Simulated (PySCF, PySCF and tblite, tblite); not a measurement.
**C7H16: a path driven as rotation about a bond, and NMR exchange**

How fast is rotation about a bond in C7H16 (`CC(C)C(C)(C)C`), and when do the exchanging lines merge?

Computed with tblite 0.8.0 (tight binding) and PySCF 2.14.0 (DFT, with response routines of our own); each step states its level. Atoms count from 0 throughout.

## 1. The starting structure

23 atoms, charge 0, multiplicity 1; geometry from: force field or distance geometry start.

Bonds of the start (Å): C0–C1 1.55, C0–H7 1.10, C0–H8 1.10, C0–H9 1.08, C1–C2 1.53, C1–C3 1.57, C1–H10 1.10, C2–H11 1.10, C2–H12 1.10, C2–H13 1.09, C3–C4 1.56, C3–C5 1.54, C3–C6 1.54, C4–H14 1.10, C4–H15 1.09, C4–H16 1.09, C5–H17 1.09, C5–H18 1.10, C5–H19 1.09, C6–H20 1.09, C6–H21 1.09, C6–H22 1.09.

## 2. GFN2-xTB relaxation, start minimum

Job settings and geometry (Å):

```
{"job": {"xc": "GFN2-xTB", "basis": "xTB", "kind": "relax"}, "charge": 0, "multiplicity": 1}
C      1.672100    -0.821200     0.897200
C      0.892300    -0.249400    -0.317500
C      1.621300     1.018100    -0.775100
C     -0.642400    -0.057700    -0.061900
C     -1.289700    -1.414800     0.341100
C     -0.941000     0.948000     1.065600
C     -1.339300     0.427800    -1.344600
H      1.633900    -0.136100     1.760800
H      1.278700    -1.795100     1.208700
H      2.714800    -0.969800     0.648300
H      1.003100    -0.990800    -1.119500
H      1.180600     1.404400    -1.706000
H      1.568100     1.813800    -0.013200
H      2.673400     0.814000    -0.983800
H     -2.383100    -1.316900     0.395700
H     -1.062400    -2.186600    -0.394300
H     -0.945100    -1.761400     1.315400
H     -0.544500     1.936900     0.831300
H     -0.507200     0.636200     2.030300
H     -2.011100     1.059700     1.227700
H     -1.117500    -0.227100    -2.182900
H     -1.036700     1.444100    -1.607800
H     -2.423200     0.450800    -1.205200
```

Run with:

```console
> OMP_NUM_THREADS=1 python ens_run.py task.json out
```

This one command runs the whole study; its stages follow in the order run.

The log of the run:

```text
step      E/eV     max force
  0    -630.14466    0.693
  1    -630.17347    0.261
  2    -630.18255    0.200
  3    -630.19140    0.198
  4    -630.19756    0.177
  5    -630.20270    0.134
  6    -630.20601    0.131
  7    -630.20794    0.085
  8    -630.20870    0.052
  9    -630.20904    0.036
 10    -630.20930    0.045
 11    -630.20958    0.039
 12    -630.20987    0.041
 13    -630.21014    0.038
 14    -630.21038    0.034
 15    -630.21056    0.029
 16    -630.21067    0.020
 17    -630.21073    0.014
 18    -630.21076    0.011
 19    -630.21079    0.013
 20    -630.21082    0.014
 21    -630.21085    0.012
 22    -630.21088    0.010
 23    -630.21091    0.011
 24    -630.21094    0.013
 25    -630.21097    0.011
 26    -630.21099    0.009
 27    -630.21100    0.008
 28    -630.21102    0.010
 29    -630.21103    0.010
 30    -630.21105    0.008
 31    -630.21106    0.007
 32    -630.21107    0.008
 33    -630.21108    0.011
 34    -630.21111    0.012
 35    -630.21113    0.014
 36    -630.21115    0.013
 37    -630.21117    0.009
 38    -630.21119    0.010
 39    -630.21119    0.006
 40    -630.21120    0.004
 41    -630.21120    0.004
 42    -630.21121    0.006
 43    -630.21121    0.006
 44    -630.21122    0.005
 45    -630.21122    0.004
 46    -630.21123    0.005
 47    -630.21123    0.006
 48    -630.21124    0.005
 49    -630.21124    0.004
 50    -630.21124    0.004
 51    -630.21125    0.003
 52    -630.21125    0.003
 53    -630.21125    0.002
 54    -630.15698    0.752
 55    -630.19714    0.347
 56    -630.20713    0.241
 57    -630.21037    0.122
 58    -630.21111    0.052
 59    -630.21142    0.036
 60    -630.21166    0.043
 61    -630.21186    0.033
 62    -630.21201    0.035
 63    -630.21210    0.028
 64    -630.21216    0.018
 65    -630.21222    0.022
 66    -630.21229    0.023
 67    -630.21238    0.023
 68    -630.21246    0.021
 69    -630.21255    0.022
 70    -630.21263    0.025
 71    -630.21271    0.022
 72    -630.21275    0.014
 73    -630.21278    0.011
 74    -630.21280    0.011
 75    -630.21283    0.014
 76    -630.21285    0.013
 77    -630.21289    0.012
 78    -630.21293    0.013
 79    -630.21297    0.017
 80    -630.21301    0.017
 81    -630.21304    0.009
 82    -630.21305    0.008
 83    -630.21307    0.008
 84    -630.21308    0.011
 85    -630.21310    0.009
 86    -630.21311    0.006
 87    -630.21312    0.006
 88    -630.21313    0.007
 89    -630.21313    0.007
 90    -630.21314    0.005
 91    -630.21314    0.006
 92    -630.21315    0.006
 93    -630.21316    0.006
 94    -630.21316    0.003
 95    -630.21316    0.002
```

Relaxing gained 0.068 eV and moved the atoms by 0.16 Å on average (rms).

## 3. Relaxed scan, rotation

Job settings and geometry (Å):

```
{"job": {"xc": "GFN2-xTB", "basis": "xTB", "coordinate": [["t", [0, 1, 3, 4], 0.1111111111111111], ["t", [0, 1, 3, 5], 0.1111111111111111], ["t", [0, 1, 3, 6], 0.1111111111111111], ["t", [2, 1, 3, 4], 0.1111111111111111], ["t", [2, 1, 3, 5], 0.1111111111111111], ["t", [2, 1, 3, 6], 0.1111111111111111], ["t", [10, 1, 3, 4], 0.1111111111111111], ["t", [10, 1, 3, 5], 0.1111111111111111], ["t", [10, 1, 3, 6], 0.1111111111111111]], "kind": "drive"}, "charge": 0, "multiplicity": 1}
C      1.630490    -0.912121     0.820749
C      0.881402    -0.233547    -0.328206
C      1.595522     1.078963    -0.657338
C     -0.635855    -0.052894    -0.057328
C     -1.247899    -1.380281     0.407719
C     -0.913874     1.013177     1.005142
C     -1.343587     0.351692    -1.356750
H      1.522701    -0.349293     1.744643
H      1.278823    -1.926072     0.985909
H      2.691127    -0.962505     0.582186
H      0.964940    -0.887157    -1.205450
H      1.100629     1.618524    -1.459446
H      1.645023     1.721502     0.217939
H      2.614614     0.869502    -0.976774
H     -2.333238    -1.303165     0.422581
H     -0.975171    -2.188260    -0.267978
H     -0.919180    -1.636743     1.410794
H     -0.615215     1.998998     0.659530
H     -0.386537     0.793617     1.929828
H     -1.979083     1.042664     1.225116
H     -1.166753    -0.386699    -2.136007
H     -1.000534     1.318326    -1.714750
H     -2.416656     0.421220    -1.191191
```

The log of the run:

```text
point  coordinate     E/eV
  0    -66.000     -630.21187
  1    -80.600     -630.19583
  2    -95.200     -630.11684
  3   -110.600     -630.03448
  4   -126.400     -630.02416
  5   -141.900     -630.09795
  6   -156.600     -630.18387
  7   -171.000     -630.21268
```

The highest point is number 4, 4.3 kcal/mol above the first.

## 4. Nudged elastic band, leg 1

The job, as its differences from that of step 3:

```diff
@@ -1,2 +1,2 @@
-{"job": {"xc": "GFN2-xTB", "basis": "xTB", "coordinate": [["t", [0, 1, 3, 4], 0.1111111111111111], ["t", [0, 1, 3, 5], 0.1111111111111111], ["t", [0, 1, 3, 6], 0.1111111111111111], ["t", [2, 1, 3, 4], 0.1111111111111111], ["t", [2, 1, 3, 5], 0.1111111111111111], ["t", [2, 1, 3, 6], 0.1111111111111111], ["t", [10, 1, 3, 4], 0.1111111111111111], ["t", [10, 1, 3, 5], 0.1111111111111111], ["t", [10, 1, 3, 6], 0.1111111111111111]], "kind": "drive"}, "charge": 0, "multiplicity": 1}
+{"job": {"xc": "GFN2-xTB", "basis": "xTB", "kind": "neb"}, "charge": 0, "multiplicity": 1}
 C      1.630490    -0.912121     0.820749
```

The log of the run:

```text
image   E - E0 / eV
  0       0.0000
  1       0.0009
  2       0.0353
  3       0.1685
  4       0.1785
  5       0.0507
  6      -0.0000
```

The highest point is number 4, 4.1 kcal/mol above the first.

## 5. Saddle search, leg 1

Job settings and geometry (Å):

```
{"job": {"xc": "GFN2-xTB", "basis": "xTB", "kind": "saddle"}, "charge": 0, "multiplicity": 1}
C      1.731851     0.093788     1.134615
C      0.908908    -0.346380    -0.079802
C      1.543039     0.278400    -1.323713
C     -0.635015    -0.103476     0.037354
C     -1.350447    -1.426873    -0.265427
C     -1.053638     0.349864     1.440405
C     -1.163440     0.946890    -0.947529
H      1.634494     1.160152     1.319265
H      1.447507    -0.444669     2.033672
H      2.783430    -0.115976     0.944595
H      1.047424    -1.429456    -0.173193
H      1.037512    -0.037440    -2.231205
H      1.526822     1.363553    -1.268735
H      2.581828    -0.038506    -1.394232
H     -2.429596    -1.302011    -0.203321
H     -1.105410    -1.773322    -1.267505
H     -1.056791    -2.195290     0.446667
H     -0.615052     1.311778     1.690273
H     -0.763193    -0.376218     2.193888
H     -2.135969     0.457841     1.479687
H     -1.028603     0.636225    -1.979417
H     -0.674919     1.906226    -0.802679
H     -2.230739     1.084900    -0.783661
```

The log of the run:

```text
step      E/eV     max force
  0    -630.03464   0.0385
  1    -630.02699   0.0356
  2    -630.02071   0.0461
  3    -630.01796   0.0363
  4    -630.01803   0.0192
  5    -630.01805   0.0022
lowest wavenumbers (cm-1): -96.4 195.0 244.9 266.4 293.0 314.6
```

Point group Cs; 1 imaginary mode, 96i cm⁻¹, carried by C0, C2, C5, C6. Steps downhill from it reached both ends.

## 6. Shieldings, start: B3LYP/pcSseg-1 in chloroform

Job settings and geometry (Å):

```
{"job": {"kind": "nmr", "xc": "B3LYP", "basis": "pcSseg-1", "solvent": "chloroform", "pop": false}, "charge": 0, "multiplicity": 1}
C      1.630490    -0.912121     0.820749
C      0.881402    -0.233547    -0.328206
C      1.595522     1.078963    -0.657338
C     -0.635855    -0.052894    -0.057328
C     -1.247899    -1.380281     0.407719
C     -0.913874     1.013177     1.005142
C     -1.343587     0.351692    -1.356750
H      1.522701    -0.349293     1.744643
H      1.278823    -1.926072     0.985909
H      2.691127    -0.962505     0.582186
H      0.964940    -0.887157    -1.205450
H      1.100629     1.618524    -1.459446
H      1.645023     1.721502     0.217939
H      2.614614     0.869502    -0.976774
H     -2.333238    -1.303165     0.422581
H     -0.975171    -2.188260    -0.267978
H     -0.919180    -1.636743     1.410794
H     -0.615215     1.998998     0.659530
H     -0.386537     0.793617     1.929828
H     -1.979083     1.042664     1.225116
H     -1.166753    -0.386699    -2.136007
H     -1.000534     1.318326    -1.714750
H     -2.416656     0.421220    -1.191191
```

The log of the run:

```text
coarse grid: 17528 points
cycle   1  E = -276.2073963412  dE =  3.861e-01  |g| = 5.869e-01  |ddm| = 3.925e+00
cycle   2  E = -276.1643986623  dE =  4.300e-02  |g| = 7.133e-01  |ddm| = 1.186e+00
cycle   3  E = -276.3006217095  dE = -1.362e-01  |g| = 5.218e-02  |ddm| = 7.210e-01
cycle   4  E = -276.3010885441  dE = -4.668e-04  |g| = 2.766e-02  |ddm| = 7.949e-02
cycle   5  E = -276.3012654230  dE = -1.769e-04  |g| = 3.419e-03  |ddm| = 2.456e-02
cycle   6  E = -276.3012679894  dE = -2.566e-06  |g| = 4.530e-04  |ddm| = 3.645e-03
final grid: 164408 points
cycle   7  E = -276.3637083631  dE = -8.868e-05  |g| = 9.149e-03  |ddm| = 5.132e-02
cycle   8  E = -276.3636971586  dE =  1.120e-05  |g| = 1.117e-02  |ddm| = 1.779e-02
cycle   9  E = -276.3637297252  dE = -3.257e-05  |g| = 7.254e-04  |ddm| = 1.068e-02
cycle  10  E = -276.3637298295  dE = -1.043e-07  |g| = 3.104e-04  |ddm| = 1.090e-03
cycle  11  E = -276.3637298514  dE = -2.189e-08  |g| = 3.630e-05  |ddm| = 2.373e-04
cycle  12  E = -276.3637298517  dE = -2.846e-10  |g| = 7.536e-06  |ddm| = 4.420e-05
converged SCF energy = -276.3637298517

GIAO shielding tensors (ppm)
atom      isotropic    diamagn.    paramagn.     s11        s22        s33       span
  0 C      162.309     247.235     -84.926    147.245    157.059    182.621     35.376
  1 C      138.867     246.081    -107.214    124.945    136.057    155.599     30.655
  2 C      161.588     247.605     -86.017    148.380    154.536    181.848     33.468
  3 C      145.693     243.902     -98.209    140.532    142.911    153.638     13.107
  4 C      149.401     248.003     -98.602    131.811    138.012    178.380     46.569
  5 C      159.589     248.029     -88.440    143.777    151.791    183.198     39.421
  6 C      149.282     247.621     -98.339    127.167    137.634    183.044     55.878
  7 H       30.933      32.178      -1.245     26.887     30.306     35.607      8.720
  8 H       30.596      31.803      -1.207     25.146     30.017     36.625     11.478
  9 H       31.059      30.434       0.625     26.473     28.935     37.769     11.296
 10 H       30.509      34.420      -3.911     27.762     29.133     34.632      6.870
 11 H       30.510      32.218      -1.707     24.902     30.209     36.420     11.519
 12 H       31.092      32.104      -1.012     27.306     30.124     35.845      8.539
 13 H       30.945      30.498       0.447     26.616     28.395     37.824     11.208
 14 H       31.025      31.957      -0.932     27.334     28.800     36.942      9.609
 15 H       30.964      32.375      -1.411     27.374     28.520     36.998      9.624
 16 H       30.622      32.597      -1.975     26.384     29.548     35.933      9.548
 17 H       31.000      32.696      -1.696     26.643     29.698     36.657     10.013
 18 H       30.809      32.743      -1.935     26.280     29.751     36.396     10.116
 19 H       31.227      31.977      -0.751     27.533     29.026     37.121      9.588
 20 H       31.037      32.157      -1.120     27.690     28.269     37.152      9.462
 21 H       30.377      32.475      -2.098     25.747     29.606     35.778     10.031
 22 H       30.993      31.836      -0.843     27.389     28.585     37.005      9.615
```

Run time: 26 s. Hardware: 1 thread of INTEL XEON PLATINUM 8581C at 2.30GHz, shared host; peak memory 1.1 GiB.

This run: HOMO -8.23 eV, LUMO 1.19 eV; dipole 0.05 D.

[end of part 1 of 2]

Hardware used for the timed runs behind this: one thread of Intel Xeon Platinum 8581C. The machines were shared with other jobs.
